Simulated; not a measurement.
# As2− (doublet): relaxing a cheap start

Method: UKS PBE0/def2-TZVPD; program: unnamed code, Gaussian basis.

## Step 1: The starting structure

2 atoms, charge -1, spin multiplicity 2.

Atoms are counted from 1 here; the program's logs count them from 0.

Bond lengths: As1–As2 2.213 Å.

The start is set by covalent radii. Sticks and bond lists go by distance. No spin-orbit coupling is included. 

## Step 2: Relaxation

Contents of in.yaml:

```yaml
crystal:
  periodic: [false, false, false]
  atoms:
    - {symbol: As, position_ang: [0.000000, 0.000000, 0.000000]}
    - {symbol: As, position_ang: [0.000000, 0.000000, 2.213400]}
basis:
  gaussian: {orbitals: def2-TZVPD}
total_charge: -1
magnetization: {spin_polarized: true, initial_magnetization: 1}
hamiltonian: {xc: pbe0}
relax: {f_tol: 0.004, max_steps: 80}
```

Launch:

```sh
> dft run in.yaml --threads 1 --pin off --events-out ev --progress --plain --max-ram 2176MiB
```

What time and memory should one allow on 1 thread of Arm Neoverse V1, shared host?

About 47 s, with a peak of 0.28 GiB.
